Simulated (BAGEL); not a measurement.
# UHF/STO-3G (density fitting with qzvpp-jkfit) run of SiNH3ClO (SMILES [NH][SiH](O)Cl)

What is the vertical ionisation energy of SiNH3ClO at UHF/STO-3G (density fitting with qzvpp-jkfit)? 

The calculation is run with BAGEL 1.2.2.

2 further runs of the same task are left out: 1 that didn't finish, 1 set aside as unsound or not needed. Runs told in other sessions of the task aren't counted.

### Step 1. Starting point

SiNH3ClO: 7 atoms, total charge 0, spin state doublet. SMILES: `[NH][SiH](O)Cl`. The coordinates come from a PBE0-D4/def2-TZVP relaxation. This is one conformer, not always the lowest.

Bond lengths: N1–Si2 1.738 Å, Si2–O3 1.624 Å, Si2–Cl4 2.056 Å, N1–H5 1.022 Å, Si2–H6 1.475 Å, O3–H7 0.960 Å. Angles: N1–Si2–O3 110.0°, N1–Si2–Cl4 103.5°, O3–Si2–Cl4 112.0°, N1–Si2–H6 116.4°, O3–Si2–H6 106.1°, Cl4–Si2–H6 109.1°, Si2–N1–H5 114.8°, Si2–O3–H7 118.0°.

### Step 2. A single-point energy at UHF/STO-3G (density fitting with qzvpp-jkfit)

job.json

```json
{ "bagel": [

{
  "title": "molecule",
  "basis": "sto-3g",
  "df_basis": "qzvpp-jkfit",
  "angstrom": true,
  "geometry": [
    { "atom": "N", "xyz": [      -0.309900,       1.111500,      -0.879100 ] },
    { "atom": "Si", "xyz": [      -0.073900,      -0.114300,       0.330400 ] },
    { "atom": "O", "xyz": [       1.465600,      -0.630300,       0.304800 ] },
    { "atom": "Cl", "xyz": [      -1.390000,      -1.593900,      -0.221000 ] },
    { "atom": "H", "xyz": [      -1.151500,       1.677300,      -0.756300 ] },
    { "atom": "H", "xyz": [      -0.348600,       0.280200,       1.724700 ] },
    { "atom": "H", "xyz": [       1.869600,      -0.798400,      -0.549200 ] }
  ]
},

{
  "title": "uhf",
  "nopen": 1
},

{
  "title": "print",
  "file": "orbitals.molden",
  "orbitals": true
}

]}
```

Run with:

```console
$ BAGEL_NUM_THREADS=1 BAGEL job.json > job.out
```

Standard output:

```text
* using 1 threads per process

  ===============================================================
  ===============================================================

  *** Geometry ***

  { "atom" : "N", "xyz" : [     -0.585626,      2.100431,     -1.661258 ] },
  { "atom" : "Si", "xyz" : [     -0.139651,     -0.215996,      0.624366 ] },
  { "atom" : "O", "xyz" : [      2.769583,     -1.191094,      0.575989 ] },
  { "atom" : "Cl", "xyz" : [     -2.626719,     -3.012034,     -0.417629 ] },
  { "atom" : "H", "xyz" : [     -2.176020,      3.169638,     -1.429200 ] },
  { "atom" : "H", "xyz" : [     -0.658759,      0.529501,      3.259211 ] },
  { "atom" : "H", "xyz" : [      3.533032,     -1.508757,     -1.037838 ] },

  Number of auxiliary basis functions:      464

  Since a DF basis is specified, we compute 2- and 3-index integrals:
    o Being stored without compression. Storage requirement is 0.004 GB

  Number of basis functions:       31
  Number of electrons      :       49

    * METHOD: MOLECULE                             0.12

  *** Open-shell HF ***

  === Nuclear Repulsion ===
   216.9330652854

      * DIIS with orbital gradients will be used.

  === UHF iteration (sto-3g) ===
      0       -869.47294807          0.02851941           0.03
      1       -869.54959470          0.00652328           0.03
      2       -869.55432916          0.00186728           0.03
      3       -869.55481940          0.00051276           0.03
      4       -869.55497745          0.00018962           0.03
      5       -869.55501722          0.00014173           0.03
      6       -869.55504299          0.00010384           0.03
      7       -869.55505361          0.00007463           0.03
      8       -869.55506232          0.00003432           0.03
      9       -869.55506632          0.00000941           0.03
     10       -869.55506685          0.00000238           0.03
     11       -869.55506692          0.00000057           0.03
     12       -869.55506693          0.00000026           0.03
     13       -869.55506693          0.00000012           0.03
     14       -869.55506694          0.00000007           0.03
     15       -869.55506694          0.00000005           0.03
     16       -869.55506694          0.00000004           0.03
     17       -869.55506694          0.00000003           0.03
     18       -869.55506694          0.00000001           0.03
     19       -869.55506694          0.00000000           0.03
    * SCF iteration converged.

    * S^2 (UHF) is 0.7579

    * Permanent dipole moment:
           (   -0.216302,    -0.802724,    -0.283091) a.u.

    * METHOD: UHF                                  0.63

    * METHOD: PRINT                                0.00

  ===============================================================
```

Run time: 0.88 s. Hardware: 1 thread of Arm Neoverse V2, shared host.

### Step 3. The singlet cation at the same level

calc.json

```json
{ "bagel" : [

{
  "title" : "molecule",
  "basis" : "sto-3g",
  "df_basis" : "qzvpp-jkfit",
  "angstrom" : true,
  "geometry" : [
    { "atom" : "N", "xyz" : [   -0.309900,    1.111500,   -0.879100 ] },
    { "atom" : "Si", "xyz" : [   -0.073900,   -0.114300,    0.330400 ] },
    { "atom" : "O", "xyz" : [    1.465600,   -0.630300,    0.304800 ] },
    { "atom" : "Cl", "xyz" : [   -1.390000,   -1.593900,   -0.221000 ] },
    { "atom" : "H", "xyz" : [   -1.151500,    1.677300,   -0.756300 ] },
    { "atom" : "H", "xyz" : [   -0.348600,    0.280200,    1.724700 ] },
    { "atom" : "H", "xyz" : [    1.869600,   -0.798400,   -0.549200 ] }
  ]
},
{
  "title" : "hf",
  "charge" : 1
},
{
  "title" : "print",
  "file" : "orbitals.molden",
  "orbitals" : true
}

]}
```

Run with:

```console
$ BAGEL_NUM_THREADS=1 BAGEL calc.json > calc.out
```

Standard output:

```text
* using 1 threads per process

  ===============================================================
  ===============================================================

  *** Geometry ***

  { "atom" : "N", "xyz" : [     -0.585626,      2.100431,     -1.661258 ] },
  { "atom" : "Si", "xyz" : [     -0.139651,     -0.215996,      0.624366 ] },
  { "atom" : "O", "xyz" : [      2.769583,     -1.191094,      0.575989 ] },
  { "atom" : "Cl", "xyz" : [     -2.626719,     -3.012034,     -0.417629 ] },
  { "atom" : "H", "xyz" : [     -2.176020,      3.169638,     -1.429200 ] },
  { "atom" : "H", "xyz" : [     -0.658759,      0.529501,      3.259211 ] },
  { "atom" : "H", "xyz" : [      3.533032,     -1.508757,     -1.037838 ] },

  Number of auxiliary basis functions:      464

  Since a DF basis is specified, we compute 2- and 3-index integrals:
    o Being stored without compression. Storage requirement is 0.004 GB

  Number of basis functions:       31
  Number of electrons      :       49

    * METHOD: MOLECULE                             0.12

  *** RHF ***

  === Nuclear Repulsion ===
   216.9330652854

      * DIIS with orbital gradients will be used.

  === RHF iteration (sto-3g) ===
      0       -869.05035963          0.01858249           0.01
      1       -869.17258412          0.00818311           0.01
      2       -869.19486189          0.00167643           0.01
      3       -869.19691214          0.00062532           0.01
      4       -869.19735561          0.00031073           0.01
      5       -869.19747781          0.00021296           0.01
      6       -869.19753483          0.00018014           0.01
      7       -869.19763330          0.00012027           0.01
      8       -869.19769542          0.00006270           0.01
      9       -869.19770968          0.00002645           0.01
     10       -869.19771098          0.00001041           0.01
     11       -869.19771108          0.00000392           0.01
     12       -869.19771110          0.00000131           0.01
     13       -869.19771110          0.00000069           0.01
     14       -869.19771110          0.00000051           0.01
     15       -869.19771110          0.00000041           0.01
     16       -869.19771110          0.00000033           0.01
     17       -869.19771110          0.00000025           0.01
     18       -869.19771110          0.00000014           0.01
     19       -869.19771110          0.00000006           0.01
     20       -869.19771110          0.00000003           0.01
     21       -869.19771110          0.00000001           0.01
     22       -869.19771110          0.00000001           0.01
    * SCF iteration converged.

    * Permanent dipole moment:
           (    0.095560,    -2.752195,     0.497629) a.u.

    * METHOD: HF                                   0.38

    * METHOD: PRINT                                0.00

  ===============================================================
```

Run time: 0.64 s. Hardware: 1 thread of Arm Neoverse V2, shared host.

### Step 4. Outcome

At UHF/STO-3G (density fitting with qzvpp-jkfit):

| quantity | value |
| --- | --- |
| doublet SiNH3ClO: total energy | -869.55507 Eh |
| doublet SiNH3ClO: dipole moment | 2.23 D |
| doublet SiNH3ClO: ⟨S²⟩ | 0.758 |
| singlet cation: total energy | -869.19771 Eh |
| singlet cation: HOMO energy | -16.28 eV |
| singlet cation: LUMO energy | -7.34 eV |
| singlet cation: HOMO–LUMO gap | 8.94 eV |
| vertical ionisation energy (to the singlet cation) | 9.724 eV |

**Reading.** Removing an electron at fixed nuclei costs 9.72 eV (224 kcal/mol). Only the singlet of the ionised species was computed; a triplet could lie lower. In a minimal basis such a difference can be off by several eV, whatever the method.
